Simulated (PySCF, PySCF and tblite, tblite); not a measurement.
# C₇H₁₄: conformers and averaged spectra

Which conformers does C₇H₁₄ (`CC1CCCCC1`) populate, and what do their averaged NMR parameters look like?

Programs: PySCF 2.14.0 with density-fitted response routines of our own, and tblite 0.8.0. All values are computed, except where a source is named. Atoms count from 0 throughout.

### 1 The molecule as given

21 atoms, charge 0, multiplicity 1; geometry from: MMFF94s geometry.

Bonds of the start (Å): C0–C1 1.54, C0–H7 1.10, C0–H8 1.09, C0–H9 1.09, C1–C2 1.52, C1–C6 1.53, C1–H10 1.09, C2–C3 1.54, C2–H11 1.09, C2–H12 1.11, C3–C4 1.54, C3–H13 1.09, C3–H14 1.09, C4–C5 1.52, C4–H15 1.10, C4–H16 1.10, C5–C6 1.53, C5–H17 1.10, C5–H18 1.09, C6–H19 1.11, C6–H20 1.09.

### 2 GFN2-xTB relaxation, conformer 1

What the job is given:

```
{"job": {"xc": "GFN2-xTB", "basis": "xTB", "kind": "relax"}, "charge": 0, "multiplicity": 1}
C      2.379400    -0.006500     0.450000
C      1.007100    -0.032100    -0.255800
C      0.255300     1.267300     0.000700
C     -1.139400     1.248800    -0.654100
C     -1.949000     0.031600    -0.176500
C     -1.198200    -1.271900    -0.423000
C      0.192100    -1.242700     0.219100
H      2.266300     0.100700     1.540300
H      2.937000    -0.925700     0.251800
H      2.966100     0.838700     0.097100
H      1.186100    -0.139000    -1.327000
H      0.810100     2.114500    -0.404800
H      0.133900     1.447000     1.085700
H     -1.674500     2.161700    -0.402100
H     -1.036400     1.223300    -1.735100
H     -2.179100     0.135100     0.896500
H     -2.905200     0.009800    -0.711300
H     -1.092200    -1.449100    -1.498900
H     -1.772100    -2.106800    -0.010600
H      0.086200    -1.219700     1.320800
H      0.717300    -2.168000    -0.017500
```

On the command line:

```
OMP_NUM_THREADS=1 python ens_run.py task.json out
```

This one command runs the whole study; its stages follow in the order run.

The program printed:

```text
step      E/eV     max force
  0    -602.78372    0.733
  1    -602.80566    0.189
  2    -602.80971    0.144
  3    -602.81324    0.131
  4    -602.81529    0.111
  5    -602.81689    0.105
  6    -602.81831    0.136
  7    -602.81975    0.112
  8    -602.82088    0.077
  9    -602.82183    0.077
 10    -602.82285    0.079
 11    -602.82406    0.102
 12    -602.82521    0.080
 13    -602.82600    0.068
 14    -602.82647    0.046
 15    -602.82683    0.049
 16    -602.82713    0.045
 17    -602.82733    0.036
 18    -602.82733    0.036
 19    -602.82742    0.033
 20    -602.82767    0.031
 21    -602.82775    0.027
 22    -602.82792    0.027
 23    -602.82802    0.026
 24    -602.82816    0.025
 25    -602.82825    0.020
 26    -602.82831    0.015
 27    -602.82834    0.015
 28    -602.82837    0.016
 29    -602.82841    0.016
 30    -602.82844    0.012
 31    -602.82847    0.013
 32    -602.82849    0.011
 33    -602.82852    0.013
 34    -602.82854    0.012
 35    -602.82857    0.011
 36    -602.82859    0.010
 37    -602.82861    0.007
 38    -602.82862    0.005
 39    -602.82862    0.005
 40    -602.82862    0.004
```

Gain 0.045 eV; displacement 0.04 Å root mean square.

**GFN2-xTB relaxation, conformer 2**

What the job is given:

```
{"job": {"xc": "GFN2-xTB", "basis": "xTB", "kind": "relax"}, "charge": 0, "multiplicity": 1}
C      1.711500     0.511300    -1.040200
C      1.145800     0.188600     0.340400
C      0.605700    -1.250400     0.418000
C     -0.733400    -1.400600    -0.329600
C     -1.766900    -0.392100     0.159800
C     -1.245400     1.038000     0.055900
C      0.089400     1.203800     0.790600
H      2.144200     1.523900    -1.046600
H      2.498000    -0.195100    -1.315200
H      0.928700     0.473600    -1.810700
H      1.990500     0.248500     1.049000
H      0.444500    -1.521800     1.469600
H      1.323500    -1.955100     0.021500
H     -0.573700    -1.300500    -1.403500
H     -1.121300    -2.412800    -0.158100
H     -2.682400    -0.486300    -0.432100
H     -2.038900    -0.605300     1.195300
H     -1.980300     1.722400     0.483600
H     -1.121600     1.321200    -0.988800
H      0.466500     2.224700     0.665900
H     -0.093100     1.080900     1.874500
```

The program printed:

```text
step      E/eV     max force
  0    -602.72377    0.814
  1    -602.74204    0.174
  2    -602.74522    0.142
  3    -602.75000    0.113
  4    -602.75193    0.121
  5    -602.75376    0.081
  6    -602.75470    0.083
  7    -602.75549    0.055
  8    -602.75607    0.055
  9    -602.75676    0.058
 10    -602.75769    0.104
 11    -602.75891    0.118
 12    -602.76016    0.082
 13    -602.76111    0.063
 14    -602.76170    0.052
 15    -602.76212    0.055
 16    -602.76245    0.041
 17    -602.76268    0.029
 18    -602.76268    0.029
 19    -602.76276    0.020
 20    -602.76286    0.014
 21    -602.76288    0.014
 22    -602.76293    0.011
 23    -602.76295    0.011
 24    -602.76297    0.009
 25    -602.76299    0.009
 26    -602.76300    0.007
 27    -602.76300    0.006
 28    -602.76301    0.007
 29    -602.76302    0.007
 30    -602.76302    0.005
 31    -602.76303    0.004
```

Gain 0.039 eV; displacement 0.04 Å root mean square.

### 3 Shieldings, conformer 1: CAM-B3LYP/pcSseg-1 in chloroform

What the job is given:

```
{"job": {"xc": "CAM-B3LYP", "basis": "pcSseg-1", "solvent": "chloroform", "kind": "nmr", "pop": true}, "charge": 0, "multiplicity": 1}
C      2.371219    -0.004944     0.433911
C      1.005537    -0.035942    -0.246436
C      0.236821     1.259890     0.015293
C     -1.132278     1.230710    -0.657386
C     -1.943297     0.036338    -0.165302
C     -1.187254    -1.260989    -0.433161
C      0.182083    -1.229651     0.238947
H      2.256177     0.094327     1.511549
H      2.921435    -0.921409     0.231589
H      2.960006     0.836037     0.073893
H      1.156397    -0.136452    -1.327628
H      0.813339     2.110656    -0.355288
H      0.108027     1.388614     1.092813
H     -1.668797     2.158645    -0.447321
H     -1.002660     1.157530    -1.739916
H     -2.120387     0.136925     0.908107
H     -2.914611     0.012783    -0.664158
H     -1.059292    -1.387883    -1.510889
H     -1.762878    -2.112228    -0.062909
H      0.052115    -1.158816     1.321682
H      0.719380    -2.157199     0.027888
```

The program printed:

```text
coarse grid: 16288 points
cycle   1  E = -274.8920223759  dE =  9.535e-01  |g| = 3.451e-01  |ddm| = 3.870e+00
cycle   2  E = -274.9054867546  dE = -1.346e-02  |g| = 2.856e-01  |ddm| = 5.311e-01
cycle   3  E = -274.9259418902  dE = -2.046e-02  |g| = 3.377e-02  |ddm| = 2.569e-01
cycle   4  E = -274.9261971436  dE = -2.553e-04  |g| = 1.349e-02  |ddm| = 3.843e-02
cycle   5  E = -274.9262368382  dE = -3.969e-05  |g| = 2.773e-03  |ddm| = 1.201e-02
cycle   6  E = -274.9262386534  dE = -1.815e-06  |g| = 2.304e-04  |ddm| = 2.205e-03
final grid: 153664 points
cycle   7  E = -274.9891275395  dE = -4.687e-05  |g| = 4.846e-03  |ddm| = 2.235e-02
cycle   8  E = -274.9891285801  dE = -1.041e-06  |g| = 4.504e-03  |ddm| = 8.153e-03
cycle   9  E = -274.9891336258  dE = -5.046e-06  |g| = 2.588e-04  |ddm| = 3.698e-03
cycle  10  E = -274.9891336383  dE = -1.243e-08  |g| = 1.486e-04  |ddm| = 4.056e-04
cycle  11  E = -274.9891336433  dE = -5.048e-09  |g| = 2.389e-05  |ddm| = 1.288e-04
cycle  12  E = -274.9891336434  dE = -1.459e-10  |g| = 2.596e-06  |ddm| = 2.714e-05
converged SCF energy = -274.9891336434

GIAO shielding tensors (ppm)
atom      isotropic    diamagn.    paramagn.     s11        s22        s33       span
  0 C      159.833     244.840     -85.007    141.575    150.131    187.793     46.219
  1 C      147.855     246.092     -98.237    141.643    143.742    158.179     16.536
  2 C      145.859     247.461    -101.602    135.486    144.007    158.083     22.597
  3 C      154.414     246.146     -91.732    150.810    156.077    156.355      5.545
  4 C      154.648     246.364     -91.717    150.003    154.488    159.452      9.449
  5 C      154.414     246.142     -91.728    150.811    156.078    156.352      5.541
  6 C      145.861     247.468    -101.607    135.487    144.004    158.092     22.605
  7 H       31.082      30.098       0.984     27.492     29.278     36.477      8.984
  8 H       30.685      29.234       1.451     26.341     28.255     37.458     11.118
  9 H       30.686      29.227       1.460     26.342     28.257     37.460     11.118
 10 H       30.628      33.099      -2.470     26.845     29.964     35.076      8.231
 11 H       30.097      31.522      -1.425     25.172     29.390     35.730     10.558
 12 H       30.944      32.465      -1.521     27.409     30.139     35.285      7.877
 13 H       30.017      29.508       0.509     25.021     28.005     37.025     12.004
 14 H       30.517      31.084      -0.567     26.937     28.464     36.150      9.212
 15 H       30.654      30.882      -0.228     27.375     28.282     36.304      8.930
 16 H       30.070      28.978       1.092     25.309     27.855     37.045     11.737
 17 H       30.517      31.098      -0.580     26.936     28.465     36.151      9.215
 18 H       30.018      29.534       0.484     25.021     28.006     37.025     12.004
 19 H       30.944      32.481      -1.537     27.406     30.140     35.285      7.879
 20 H       30.096      31.546      -1.450     25.170     29.389     35.729     10.559
```

Wall time 41 s (1 thread of Arm Neoverse V1, shared host); peak memory 1.1 GiB.

This run: HOMO -9.50 eV, LUMO 2.53 eV; dipole 0.10 D.

### 4 Shieldings, conformer 2: CAM-B3LYP/pcSseg-1 in chloroform

What the job is given:

```
{"job": {"xc": "CAM-B3LYP", "basis": "pcSseg-1", "solvent": "chloroform", "kind": "nmr", "pop": false}, "charge": 0, "multiplicity": 1}
C      1.688268     0.511882    -1.043119
C      1.147918     0.184592     0.347761
C      0.585999    -1.238975     0.427989
C     -0.726767    -1.390906    -0.335480
C     -1.759797    -0.390132     0.171723
C     -1.229024     1.033601     0.040789
C      0.083593     1.188524     0.803916
H      2.115786     1.512503    -1.053895
H      2.467845    -0.195457    -1.318742
H      0.908519     0.467966    -1.797447
H      1.991734     0.251273     1.046318
H      0.410382    -1.486022     1.478293
H      1.323526    -1.945771     0.040678
H     -0.557776    -1.232249    -1.401852
H     -1.103417    -2.408819    -0.210359
H     -2.690262    -0.495676    -0.390841
H     -1.978748    -0.598605     1.221926
H     -1.963110     1.740754     0.434113
H     -1.077205     1.270715    -1.013515
H      0.463898     2.205477     0.682946
H     -0.110283     1.032267     1.868328
```

The program printed:

```text
coarse grid: 16288 points
cycle   1  E = -274.8880791593  dE =  9.523e-01  |g| = 3.473e-01  |ddm| = 3.856e+00
cycle   2  E = -274.9002078055  dE = -1.213e-02  |g| = 2.976e-01  |ddm| = 5.343e-01
cycle   3  E = -274.9221773489  dE = -2.197e-02  |g| = 3.614e-02  |ddm| = 2.679e-01
cycle   4  E = -274.9224754697  dE = -2.981e-04  |g| = 1.168e-02  |ddm| = 3.951e-02
cycle   5  E = -274.9225039903  dE = -2.852e-05  |g| = 3.152e-03  |ddm| = 1.137e-02
cycle   6  E = -274.9225062985  dE = -2.308e-06  |g| = 2.556e-04  |ddm| = 2.413e-03
final grid: 153664 points
cycle   7  E = -274.9862412266  dE = -4.498e-05  |g| = 5.055e-03  |ddm| = 2.022e-02
cycle   8  E = -274.9862418191  dE = -5.926e-07  |g| = 4.919e-03  |ddm| = 8.528e-03
cycle   9  E = -274.9862477785  dE = -5.959e-06  |g| = 2.572e-04  |ddm| = 4.046e-03
cycle  10  E = -274.9862477921  dE = -1.356e-08  |g| = 1.180e-04  |ddm| = 3.913e-04
cycle  11  E = -274.9862477952  dE = -3.079e-09  |g| = 3.126e-05  |ddm| = 1.186e-04
cycle  12  E = -274.9862477954  dE = -2.392e-10  |g| = 2.875e-06  |ddm| = 3.006e-05
converged SCF energy = -274.9862477954

GIAO shielding tensors (ppm)
atom      isotropic    diamagn.    paramagn.     s11        s22        s33       span
  0 C      166.299     246.746     -80.448    141.717    170.369    186.809     45.092
  1 C      153.690     244.872     -91.182    151.759    152.405    156.905      5.145
  2 C      149.714     246.352     -96.638    142.584    148.120    158.439     15.855
  3 C      161.197     246.151     -84.954    152.903    160.125    170.563     17.660
  4 C      154.321     246.272     -91.951    149.982    154.731    158.249      8.267
  5 C      161.196     246.140     -84.944    152.922    160.111    170.556     17.634
  6 C      149.740     246.345     -96.605    142.600    148.141    158.480     15.880
  7 H       30.905      29.924       0.982     26.463     28.383     37.871     11.408
  8 H       30.908      29.928       0.980     26.464     28.389     37.871     11.408
  9 H       30.188      31.297      -1.109     25.986     30.623     33.956      7.970
 10 H       29.950      31.529      -1.579     26.018     27.400     36.432     10.414
 11 H       30.241      31.489      -1.248     26.447     28.247     36.030      9.584
 12 H       30.279      31.018      -0.739     25.980     28.478     36.380     10.400
 13 H       30.239      31.314      -1.074     26.711     29.104     34.903      8.192
 14 H       30.330      29.512       0.818     25.250     28.088     37.653     12.403
 15 H       30.053      29.289       0.765     25.360     27.835     36.966     11.606
 16 H       30.578      30.648      -0.070     26.933     28.441     36.361      9.428
 17 H       30.330      29.507       0.823     25.251     28.088     37.652     12.402
 18 H       30.239      31.309      -1.069     26.713     29.097     34.907      8.194
 19 H       30.280      31.015      -0.735     25.981     28.479     36.380     10.399
 20 H       30.242      31.486      -1.244     26.441     28.249     36.035      9.593
```

It took 41 s on 1 thread of Arm Neoverse V1, shared host; peak memory 1.1 GiB.

This run: HOMO -9.50 eV, LUMO 2.34 eV; dipole 0.03 D.

### 5 Couplings, conformer 1: B3LYP/6-31G*+pcJ-1

What the job is given:

```
{"job": {"xc": "B3LYP", "basis": {"default": "6-31G*", "H": "pcJ-1"}, "nuclei": ["H", "F", "P", "Si", "B"], "kind": "j"}, "charge": 0, "multiplicity": 1}
C      2.371219    -0.004944     0.433911
C      1.005537    -0.035942    -0.246436
C      0.236821     1.259890     0.015293
C     -1.132278     1.230710    -0.657386
C     -1.943297     0.036338    -0.165302
C     -1.187254    -1.260989    -0.433161
C      0.182083    -1.229651     0.238947
H      2.256177     0.094327     1.511549
H      2.921435    -0.921409     0.231589
H      2.960006     0.836037     0.073893
H      1.156397    -0.136452    -1.327628
H      0.813339     2.110656    -0.355288
H      0.108027     1.388614     1.092813
H     -1.668797     2.158645    -0.447321
H     -1.002660     1.157530    -1.739916
H     -2.120387     0.136925     0.908107
H     -2.914611     0.012783    -0.664158
H     -1.059292    -1.387883    -1.510889
H     -1.762878    -2.112228    -0.062909
H      0.052115    -1.158816     1.321682
H      0.719380    -2.157199     0.027888
```

The program printed:

```text
coarse grid: 16288 points
cycle   1  E = -275.1843577621  dE =  6.155e-01  |g| = 5.369e-01  |ddm| = 3.541e+00
cycle   2  E = -275.1390108529  dE =  4.535e-02  |g| = 6.858e-01  |ddm| = 1.221e+00
cycle   3  E = -275.2663819772  dE = -1.274e-01  |g| = 5.561e-02  |ddm| = 7.288e-01
cycle   4  E = -275.2669872610  dE = -6.053e-04  |g| = 2.266e-02  |ddm| = 7.883e-02
cycle   5  E = -275.2671025877  dE = -1.153e-04  |g| = 6.400e-03  |ddm| = 2.223e-02
cycle   6  E = -275.2671127662  dE = -1.018e-05  |g| = 4.899e-04  |ddm| = 5.766e-03
cycle   7  E = -275.2671128213  dE = -5.509e-08  |g| = 1.926e-04  |ddm| = 6.926e-04
final grid: 153664 points
cycle   8  E = -275.2138286893  dE = -6.870e-05  |g| = 8.159e-03  |ddm| = 3.432e-02
cycle   9  E = -275.2138180681  dE =  1.062e-05  |g| = 1.032e-02  |ddm| = 1.686e-02
cycle  10  E = -275.2138462976  dE = -2.823e-05  |g| = 6.957e-04  |ddm| = 1.024e-02
cycle  11  E = -275.2138464011  dE = -1.035e-07  |g| = 2.319e-04  |ddm| = 9.392e-04
cycle  12  E = -275.2138464135  dE = -1.238e-08  |g| = 5.730e-05  |ddm| = 2.099e-04
cycle  13  E = -275.2138464143  dE = -8.218e-10  |g| = 5.647e-06  |ddm| = 5.599e-05
converged SCF energy = -275.2138464143

Indirect spin-spin couplings (Hz)
  i      j    bonds     total        FC       PSO       DSO        SD
  7 H    8 H    2    -13.506   -13.043     2.030    -2.493         -
  7 H    9 H    2    -13.503   -13.040     2.030    -2.492         -
  7 H   10 H    3     12.484    13.365     1.806    -2.687         -
  7 H   11 H    4     -0.390    -0.255     0.298    -0.433         -
  7 H   12 H    4      0.233    -0.234    -1.111     1.577         -
  7 H   13 H    5     -0.312    -0.081     0.628    -0.858         -
  7 H   14 H    5     -0.157     0.176     0.837    -1.171         -
  7 H   16 H    6     -0.306     0.001     0.754    -1.061         -
  7 H   17 H    5     -0.158     0.176     0.837    -1.171         -
  7 H   18 H    5     -0.312    -0.081     0.628    -0.858         -
  7 H   19 H    4      0.228    -0.238    -1.111     1.577         -
  7 H   20 H    4     -0.390    -0.255     0.298    -0.433         -
  8 H    9 H    2    -13.643   -13.151     2.094    -2.586         -
  8 H   10 H    3      3.535     3.570     0.169    -0.204         -
  8 H   11 H    4     -0.480    -0.034     1.003    -1.449         -
  8 H   12 H    4     -0.610    -0.160     1.012    -1.461         -
  8 H   14 H    5     -0.372    -0.127     0.651    -0.896         -
  8 H   15 H    6     -0.242     0.010     0.643    -0.894         -
  8 H   16 H    6     -0.320    -0.002     0.801    -1.118         -
  8 H   18 H    5     -0.212     0.008     0.603    -0.822         -
  8 H   19 H    4     -0.329    -0.219     0.239    -0.349         -
  8 H   20 H    4      0.243    -0.182    -1.038     1.464         -
  9 H   10 H    3      3.532     3.567     0.169    -0.204         -
  9 H   11 H    4      0.243    -0.183    -1.038     1.464         -
  9 H   12 H    4     -0.329    -0.219     0.239    -0.349         -
  9 H   13 H    5     -0.211     0.008     0.603    -0.822         -
  9 H   15 H    6     -0.242     0.010     0.642    -0.894         -
  9 H   16 H    6     -0.320    -0.002     0.801    -1.118         -
  9 H   17 H    5     -0.373    -0.127     0.651    -0.897         -
  9 H   19 H    4     -0.610    -0.161     1.012    -1.461         -
  9 H   20 H    4     -0.479    -0.033     1.003    -1.449         -
 10 H   11 H    3      3.390     3.346     0.055    -0.010         -
 10 H   12 H    3     10.790    11.645     1.738    -2.594         -
 10 H   13 H    4     -0.693    -0.266     0.980    -1.408         -
 10 H   14 H    4      0.279    -0.250    -1.216     1.745         -
 10 H   15 H    5     -0.422     0.019     0.987    -1.429         -
 10 H   16 H    5     -0.222     0.090     0.702    -1.015         -
 10 H   17 H    4      0.275    -0.253    -1.215     1.744         -
 10 H   18 H    4     -0.695    -0.267     0.980    -1.408         -
 10 H   19 H    3     10.795    11.650     1.738    -2.594         -
 10 H   20 H    3      3.392     3.347     0.054    -0.009         -
 11 H   12 H    2    -13.291   -13.058     1.619    -1.852         -
 11 H   13 H    3      3.716     3.780     0.187    -0.251         -
 11 H   14 H    3      3.529     3.536     0.118    -0.125         -
 11 H   15 H    4     -0.711    -0.266     1.005    -1.451         -
 11 H   16 H    4      0.996     1.472     1.216    -1.693         -
 11 H   17 H    5     -0.250     0.079     0.734    -1.063         -
 11 H   19 H    4     -0.677    -0.226     1.037    -1.489         -
 11 H   20 H    4      1.610     2.121     1.266    -1.777         -
 12 H   13 H    3      3.574     3.587     0.120    -0.133         -
 12 H   14 H    3     12.413    13.290     1.759    -2.636         -
 12 H   15 H    4      0.202    -0.287    -1.146     1.635         -
 12 H   16 H    4     -0.690    -0.244     1.009    -1.456         -
 12 H   17 H    5     -0.455     0.004     1.014    -1.474         -
 12 H   18 H    5     -0.235     0.096     0.732    -1.063         -
 12 H   19 H    4      0.249    -0.263    -1.188     1.700         -
 12 H   20 H    4     -0.677    -0.225     1.037    -1.489         -
 13 H   14 H    2    -13.461   -13.160     1.755    -2.055         -
 13 H   15 H    3      3.532     3.564     0.169    -0.201         -
 13 H   16 H    3      3.611     3.702     0.252    -0.344         -
 13 H   17 H    4     -0.699    -0.241     1.031    -1.488         -
 13 H   18 H    4      1.163     1.649     1.240    -1.726         -
 13 H   19 H    5     -0.235     0.096     0.732    -1.064         -
 14 H   15 H    3     12.440    13.334     1.798    -2.692         -
 14 H   16 H    3      3.537     3.568     0.170    -0.201         -
 14 H   17 H    4      0.191    -0.285    -1.118     1.594         -
 14 H   18 H    4     -0.699    -0.241     1.031    -1.488         -
 14 H   19 H    5     -0.455     0.004     1.014    -1.473         -
 14 H   20 H    5     -0.250     0.079     0.733    -1.062         -
 15 H   16 H    2    -13.419   -13.112     1.767    -2.074         -
 15 H   17 H    3     12.439    13.333     1.798    -2.692         -
 15 H   18 H    3      3.534     3.566     0.169    -0.202         -
 15 H   19 H    4      0.206    -0.283    -1.145     1.634         -
 15 H   20 H    4     -0.711    -0.266     1.006    -1.451         -
 16 H   17 H    3      3.539     3.570     0.170    -0.200         -
 16 H   18 H    3      3.609     3.700     0.252    -0.344         -
 16 H   19 H    4     -0.688    -0.242     1.009    -1.456         -
 16 H   20 H    4      0.995     1.471     1.216    -1.692         -
 17 H   18 H    2    -13.466   -13.165     1.754    -2.055         -
 17 H   19 H    3     12.414    13.292     1.759    -2.636         -
 17 H   20 H    3      3.534     3.541     0.118    -0.124         -
 18 H   19 H    3      3.578     3.591     0.119    -0.132         -
 18 H   20 H    3      3.711     3.775     0.187    -0.251         -
 19 H   20 H    2    -13.295   -13.062     1.619    -1.852         -
```

Wall time 55 s (1 thread of Arm Neoverse V1, shared host); peak memory 1.1 GiB.

This run: HOMO -7.89 eV, LUMO 1.41 eV; dipole 0.12 D.

(Part 1 of 3 ends here.)
